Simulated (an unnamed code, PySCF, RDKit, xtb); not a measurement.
# C3H7F3GaN: which of the isomers drawn lies lowest?, part 2 of 2

A sample of isomers of C3H7F3GaN is drawn. Aim: find which of them has the lowest free energy at 298.15 K, then its properties. The sample is small against all isomers, and the most stable one of this formula need not be in it.

xtb, the unnamed code and PySCF; isolated molecules.

### 12 The ranking

Energies in kcal/mol from c746d; G adds the thermal terms to the CCSD(T)/def2-SVP + MP2/def2-TZVPP - MP2/def2-SVP energy.

```csv
label,SMILES,spin,B3LYP-D3(BJ)/def2-SVP,HF/def2-SVP,MP2/def2-SVP,CCSD(T)/def2-SVP + MP2/def2-TZVPP - MP2/def2-SVP,G,share at equilibrium,T1
c746d,[CH3][Ga]([NH2])[CH2]C(F)(F)F,singlet,0.0,0.0,0.0,0.0,0.0,100.0 %,0.012
c947d,[CH3][GaH]1[NH2][CH]1[C]([F])([F])[F] ‡,singlet,27.4,30.5,30.0,31.4,31.8,< 0.1 %,0.012
c894a,[CH3][Ga]1([C]([F])([F])[F])[CH2][NH2]1 ‡,singlet,33.5,39.3,37.7,35.3,35.2,< 0.1 %,0.012
```

‡ marks the bonded skeleton alone, with all bonds drawn single: no Lewis structure was assigned that passes a check against the bond lengths.

Lowest found: c746d, `[CH3][Ga]([NH2])[CH2]C(F)(F)F`, a singlet. Bond lengths: C2–C3 1.497 Å, C3–F4 1.349 Å, C3–F5 1.352 Å, C3–F6 1.356 Å, C1–Ga7 1.971 Å, C2–Ga7 2.003 Å, Ga7–N8 1.816 Å, C1–H9 1.102 Å, C1–H10 1.100 Å, C1–H11 1.102 Å, N8–H12 1.015 Å, N8–H13 1.014 Å, C2–H14 1.102 Å, C2–H15 1.100 Å. Some angles: C2–C3–F4 113.2°, C2–C3–F5 111.8°, C2–C3–F6 111.9°, F4–C3–F5 106.5°, F4–C3–F6 106.3°, F5–C3–F6 106.8°, C3–C2–Ga7 113.9°, C1–Ga7–C2 123.2°, C1–Ga7–N8 121.4°, C2–Ga7–N8 115.4°.

```xyz
15

C     2.9432    0.1930   -0.3805
C    -0.5301   -0.1792   -0.2467
C    -1.7514    0.6684   -0.4273
F    -2.8650    0.1146    0.0957
F    -1.6129    1.8784    0.1597
F    -2.0198    0.8972   -1.7361
Ga    1.1320    0.6167   -1.0311
N     0.8706    1.7275   -2.4445
H     3.0645    0.5366    0.6595
H     3.7178    0.6720   -0.9977
H     3.1120   -0.8958   -0.3897
H    -0.0535    1.9754   -2.7823
H     1.6044    2.2180   -2.9436
H    -0.7167   -1.1566   -0.7195
H    -0.3918   -0.3607    0.8297
```

### 13 Density, orbitals and dipole (PBE0/def2-SVPD)

input.yaml reads:

```yaml
crystal:
  periodic: [false, false, false]
  atoms:
    - {symbol: C, position_ang: [2.943204, 0.192997, -0.380550]}
    - {symbol: C, position_ang: [-0.530143, -0.179162, -0.246669]}
    - {symbol: C, position_ang: [-1.751386, 0.668410, -0.427268]}
    - {symbol: F, position_ang: [-2.865022, 0.114618, 0.095740]}
    - {symbol: F, position_ang: [-1.612864, 1.878430, 0.159710]}
    - {symbol: F, position_ang: [-2.019778, 0.897172, -1.736102]}
    - {symbol: Ga, position_ang: [1.131990, 0.616719, -1.031137]}
    - {symbol: "N", position_ang: [0.870649, 1.727502, -2.444473]}
    - {symbol: H, position_ang: [3.064479, 0.536609, 0.659536]}
    - {symbol: H, position_ang: [3.717794, 0.672041, -0.997658]}
    - {symbol: H, position_ang: [3.112029, -0.895815, -0.389739]}
    - {symbol: H, position_ang: [-0.053520, 1.975391, -2.782327]}
    - {symbol: H, position_ang: [1.604426, 2.218021, -2.943644]}
    - {symbol: H, position_ang: [-0.716670, -1.156595, -0.719464]}
    - {symbol: H, position_ang: [-0.391767, -0.360714, 0.829703]}
basis:
  gaussian: {orbitals: def2-SVPD}
magnetization: {spin_polarized: false}
hamiltonian: {xc: {name: PBE0}}
output: {forces: true, orbitals: {seedname: orbitals}}
```

Run with:

```
$ dft run input.yaml --threads 2 --pin off --max-ram 5220MiB --events-out events.jsonl --progress --plain --runs-dir runs
```

Output, shortened:

```text
Warning: RAYON_NUM_THREADS=2 ignored (pool sized by the plan → 2); use --threads N
Functional definition: PBE0
  name "PBE0"
[...]
2135 factors; their error is unknown
[...]
mean field -65209.75152832 eV, -2396.4141679088 hartree, gradient 4.2e-5 eV, S^2 0.000000; 0 other end points of the search recorded, 0 dependent functions left out
[...]
reference -65209.75157789 eV, -2396.4141697302 hartree; 45, 45 occupied and 198, 198 virtual orbitals, 2135 factors
[...]
Atom 10 at     3.112029    -0.895815    -0.389739 Å, force     0.009000     0.055739     0.011678 eV/Å
Atom 11 at    -0.053520     1.975391    -2.782327 Å, force     0.181332    -0.028256     0.026991 eV/Å
Atom 12 at     1.604426     2.218021    -2.943644 Å, force    -0.149762    -0.102175     0.091013 eV/Å
Atom 13 at    -0.716670    -1.156595    -0.719464 Å, force    -0.030318     0.055434     0.019342 eV/Å
Atom 14 at    -0.391767    -0.360714     0.829703 Å, force    -0.040651     0.024185    -0.044723 eV/Å
Dipole moment:     0.539838    -0.194304    -0.020317 e Å
```

Wall time 23 s (2 threads of Arm Neoverse V1, shared host); peak memory 1.1 GiB.

### 14 Electronic excitations (TD-PBE0/def2-SVPD)

An in-house driver calls PySCF's response routines at TD-PBE0/def2-SVPD; it has no typed input.

Output:

```text
coarse grid: 61280 points
cycle   1  E = -2396.2188873799  dE =  2.911e-01  |g| = 1.047e+00  |ddm| = 5.567e+00
cycle   2  E = -2396.0124491051  dE =  2.064e-01  |g| = 1.520e+00  |ddm| = 2.747e+00
cycle   3  E = -2396.4093719680  dE = -3.969e-01  |g| = 1.391e-01  |ddm| = 1.770e+00
cycle   4  E = -2396.4136924228  dE = -4.320e-03  |g| = 4.674e-02  |ddm| = 2.015e-01
cycle   5  E = -2396.4141510277  dE = -4.586e-04  |g| = 1.308e-02  |ddm| = 5.741e-02
cycle   6  E = -2396.4141851978  dE = -3.417e-05  |g| = 3.404e-03  |ddm| = 1.780e-02
cycle   7  E = -2396.4141877326  dE = -2.535e-06  |g| = 6.797e-04  |ddm| = 5.157e-03
final grid: 130328 points
cycle   8  E = -2396.4142229817  dE = -1.014e-07  |g| = 9.054e-04  |ddm| = 9.347e-03
cycle   9  E = -2396.4142229073  dE =  7.440e-08  |g| = 1.226e-03  |ddm| = 3.238e-03
cycle  10  E = -2396.4142230876  dE = -1.803e-07  |g| = 5.031e-05  |ddm| = 1.771e-03
cycle  11  E = -2396.4142230882  dE = -5.971e-10  |g| = 1.665e-05  |ddm| = 1.049e-04
converged SCF energy = -2396.4142230882

Static polarisability (au): isotropic 75.742, principal 62.484 77.751 86.991

Singlet excitations
state   eV       nm        f      main configurations
  1   5.9670    207.8   0.05166   H->L+1 0.88, H->L 0.08
  2   6.2384    198.7   0.09576   H->L 0.89, H->L+1 0.08
  3   6.4749    191.5   0.00113   H-1->L 0.95
  4   7.0016    177.1   0.11659   H-1->L+1 0.94
  5   7.2772    170.4   0.00589   H->L+2 0.75, H->L+3 0.11, H->L+4 0.10
  6   7.5240    164.8   0.00099   H->L+3 0.74, H-2->L 0.11
  7   7.5728    163.7   0.01610   H-2->L 0.80, H->L+3 0.09
  8   7.9337    156.3   0.01398   H->L+4 0.77, H->L+2 0.09

Triplet excitations (Tamm-Dancoff, eV): 4.9923 5.6171 6.1407
```

The roots found:

```csv
excited state,energy (eV),strength
1,5.967,0.0517
2,6.238,0.0958
3,6.475,0.0011
4,7.002,0.1166
5,7.277,0.0059
6,7.524,0.0010
7,7.573,0.0161
8,7.934,0.0140
```

### 15 NMR shieldings (GIAO PBE0/pcSseg-1)

An in-house driver calls PySCF's response routines at GIAO PBE0/pcSseg-1; it has no typed input.

Output:

```text
coarse grid: 61280 points
cycle   1  E = -2396.4971112554  dE =  3.025e-01  |g| = 1.364e+00  |ddm| = 3.518e+00
cycle   2  E = -2396.2320948311  dE =  2.650e-01  |g| = 1.868e+00  |ddm| = 1.584e+00
cycle   3  E = -2396.7312399291  dE = -4.991e-01  |g| = 1.916e-01  |ddm| = 1.063e+00
cycle   4  E = -2396.7381807699  dE = -6.941e-03  |g| = 8.387e-02  |ddm| = 1.845e-01
cycle   5  E = -2396.7395992351  dE = -1.418e-03  |g| = 1.429e-02  |ddm| = 5.798e-02
cycle   6  E = -2396.7396362059  dE = -3.697e-05  |g| = 4.766e-03  |ddm| = 1.253e-02
cycle   7  E = -2396.7396407907  dE = -4.585e-06  |g| = 9.757e-04  |ddm| = 3.709e-03
final grid: 130328 points
cycle   8  E = -2396.7396532878  dE =  3.552e-09  |g| = 1.348e-03  |ddm| = 2.104e-03
cycle   9  E = -2396.7396530827  dE =  2.050e-07  |g| = 1.945e-03  |ddm| = 1.882e-03
cycle  10  E = -2396.7396535238  dE = -4.411e-07  |g| = 9.569e-05  |ddm| = 9.981e-04
cycle  11  E = -2396.7396535257  dE = -1.926e-09  |g| = 3.124e-05  |ddm| = 1.009e-04
cycle  12  E = -2396.7396535259  dE = -2.060e-10  |g| = 3.214e-06  |ddm| = 2.157e-05
converged SCF energy = -2396.7396535259

GIAO shielding tensors (ppm)
atom      isotropic    diamagn.    paramagn.     s11        s22        s33       span
  0 C      192.341     253.219     -60.878    182.563    195.616    198.845     16.282
  1 C      162.368     257.542     -95.175    143.489    152.948    190.666     47.177
  2 C       47.071     244.933    -197.861     35.796     46.902     58.516     22.721
  3 F      236.324     472.916    -236.592    145.664    227.684    335.625    189.960
  4 F      240.380     476.040    -235.660    151.280    229.105    340.755    189.474
  5 F      243.048     474.584    -231.536    151.429    236.873    340.840    189.411
  6 Ga    1230.966    2640.468   -1409.502   1145.843   1212.517   1334.537    188.694
  7 N      199.250     320.826    -121.577    128.296    225.896    243.557    115.262
  8 H       31.236      30.563       0.673     26.097     28.375     39.236     13.139
  9 H       31.242      27.797       3.444     25.700     28.608     39.417     13.717
 10 H       31.248      30.248       0.999     26.157     28.321     39.265     13.108
 11 H       28.591      31.873      -3.282     20.651     27.143     37.978     17.327
 12 H       29.023      29.340      -0.316     22.502     24.708     39.861     17.358
 13 H       29.951      31.813      -1.862     25.539     28.850     35.462      9.923
 14 H       29.844      33.449      -3.605     24.925     29.658     34.948     10.023
```

Isotropic shieldings (absolute, not shifts):

```csv
atoms,shielding (ppm)
C1,192.3
C2,162.4
C3,47.1
F4,236.3
F5,240.4
F6,243.0
Ga7,1231.0
N8,199.2
H9,31.24
H10,31.24
H11,31.25
H12,28.59
H13,29.02
H14,29.95
H15,29.84
```

### 16 The cation at the same geometry (PBE0/def2-SVPD)

input.yaml, as its differences from that of step 13:

```diff
@@ -19,5 +19,9 @@
 basis:
-  gaussian: {orbitals: def2-SVPD}
-magnetization: {spin_polarized: false}
-hamiltonian: {xc: {name: PBE0}}
-output: {forces: true, orbitals: {seedname: orbitals}}
+  gaussian:
+    orbitals: def2-SVPD
+total_charge: 1
+magnetization:
+  spin_polarized: true
+  initial_magnetization: 1
+hamiltonian:
+  xc: {name: PBE0}
```

Run with:

```
$ dft run input.yaml --threads 2 --pin off --max-ram 5220MiB --events-out events.jsonl --progress --plain --runs-dir runs
```

Output, shortened:

```text
Warning: RAYON_NUM_THREADS=2 ignored (pool sized by the plan → 2); use --threads N
[... 2 set-up lines as earlier in the session ...]
[...]
2135 factors; their error is unknown
[...]
mean field -65200.20922835 eV, -2396.0634948529 hartree, gradient 9.5e-6 eV, S^2 0.753812; 3 other end points of the search recorded, 0 dependent functions left out
reference -65200.20927745 eV, -2396.0634966572 hartree; 45, 44 occupied and 198, 199 virtual orbitals, 2135 factors
Total energy: -65200.20927745 eV, -2396.0634966572 hartree
```

Wall time 100 s (2 threads of Arm Neoverse V1, shared host); peak memory 2 GiB.

Difference from the parent: 9.54 eV.

### 17 The anion at the same geometry (PBE0/def2-SVPD)

input.yaml, as its differences from that of step 16:

```diff
@@ -19,9 +19,6 @@
 basis:
-  gaussian:
-    orbitals: def2-SVPD
-total_charge: 1
-magnetization:
-  spin_polarized: true
-  initial_magnetization: 1
-hamiltonian:
-  xc: {name: PBE0}
+  gaussian: {orbitals: def2-SVPD}
+total_charge: -1
+magnetization: {spin_polarized: true, initial_magnetization: 1}
+hamiltonian: {xc: pbe0}
+scf: {lower_state_search: "off"}
```

Run with:

```
$ dft run input.yaml --threads 2 --pin off --max-ram 5220MiB --events-out events.jsonl --progress --plain --runs-dir runs
```

Output, shortened:

```text
Warning: RAYON_NUM_THREADS=2 ignored (pool sized by the plan → 2); use --threads N
[... 2 set-up lines as earlier in the session ...]
[...]
2135 factors; their error is unknown
[...]
mean field -65209.07135494 eV, -2396.3891719981 hartree, gradient 5.2e-6 eV, S^2 0.750329; 0 other end points of the search recorded, 0 dependent functions left out
reference -65209.07140259 eV, -2396.3891737490 hartree; 46, 45 occupied and 197, 198 virtual orbitals, 2135 factors
Total energy: -65209.07140259 eV, -2396.3891737490 hartree
Checks for a lower state left out: stability, starts, cluster_reference, orbital_swaps, neighbouring_geometries, increment
```

It took 28 s on 2 threads of Arm Neoverse V1, shared host; peak memory 1.2 GiB.

Parent less the species with the added electron: -0.68 eV. In this basis the extra electron isn't bound at this geometry, so the number hangs on the basis; a diffuse state bound by the dipole can't be described by it.

### 18 The triplet at the same geometry (PBE0/def2-SVPD)

input.yaml, as its differences from that of step 17:

```diff
@@ -19,6 +19,8 @@
 basis:
-  gaussian: {orbitals: def2-SVPD}
-total_charge: -1
-magnetization: {spin_polarized: true, initial_magnetization: 1}
-hamiltonian: {xc: pbe0}
-scf: {lower_state_search: "off"}
+  gaussian:
+    orbitals: def2-SVPD
+magnetization:
+  spin_polarized: true
+  initial_magnetization: 2
+hamiltonian:
+  xc: pbe0
```

Run with:

```
$ dft run input.yaml --threads 2 --pin off --max-ram 5220MiB --events-out events.jsonl --progress --plain --runs-dir runs
```

Output, shortened:

```text
Warning: RAYON_NUM_THREADS=2 ignored (pool sized by the plan → 2); use --threads N
[... 2 set-up lines as earlier in the session ...]
[...]
2135 factors; their error is unknown
[...]
mean field -65204.44582249 eV, -2396.2191868158 hartree, gradient 8.6e-6 eV, S^2 2.009804; 6 other end points of the search recorded, 0 dependent functions left out
reference -65204.44587064 eV, -2396.2191885854 hartree; 46, 44 occupied and 197, 199 virtual orbitals, 2135 factors
Total energy: -65204.44587064 eV, -2396.2191885854 hartree
```

Wall time 75 s (2 threads of Arm Neoverse V1, shared host); peak memory 1.5 GiB.

It lies 5.31 eV above the singlet.

### 19 Outcome

This closing draws on all 2 parts.

```
                                           quantity                                                                                                                 value
                             lowest structure found                                                                                [CH3][Ga]([NH2])[CH2]C(F)(F)F, singlet
                                      next finalist                                           [CH3][GaH]1[NH2][CH]1[C]([F])([F])[F] ‡, singlet, 31.8 kcal/mol higher in G
          share at equilibrium, among the finalists                                                                                                               100.0 %
                                             funnel  10 starts, 8 minima at GFN2-xTB from these starts (10 with those found later), 8 screening runs, 3 relaxed, 3 ranked
                     dipole moment (PBE0/def2-SVPD)                                                                                                                2.76 D
                       HOMO energy (PBE0/def2-SVPD)                                                                                                              -7.39 eV
                       LUMO energy (PBE0/def2-SVPD)                                                                                                              -0.31 eV
                     HOMO–LUMO gap (PBE0/def2-SVPD)                                                                                                               7.08 eV
              lowest excitation (TD-PBE0/def2-SVPD)                                                                                                   5.97 eV (f = 0.052)
       strongest of the states computed, same level                                                                                                   7.00 eV (f = 0.117)
lowest triplet excitation, same level, Tamm-Dancoff                                                                                                               4.99 eV
                         vertical ionisation energy                                                                                                               9.54 eV
                         vertical electron affinity                                                                    -0.68 eV (unbound: the value depends on the basis)
                      vertical triplet less singlet                                                                                                              +5.31 eV
```

**Reading.** `[CH3][Ga]([NH2])[CH2]C(F)(F)F` comes out lowest. The margin of 31.8 kcal/mol over the next finalist is beyond the usual error of the last level; it says nothing of structures that weren't ranked. B3LYP-D3(BJ)/def2-SVP, HF/def2-SVP and MP2/def2-SVP already put its bonding pattern lowest among the structures in one piece. 2 minima inside the window were never screened. Lowest found is not proven lowest: the search is finite, and each finalist counts with one conformer. Only 4 drawn patterns were tried, so whole families of isomers are missing, and the result ranks this sample alone.

‡ marks the bonded skeleton alone, with all bonds drawn single: no Lewis structure was assigned that passes a check against the bond lengths.
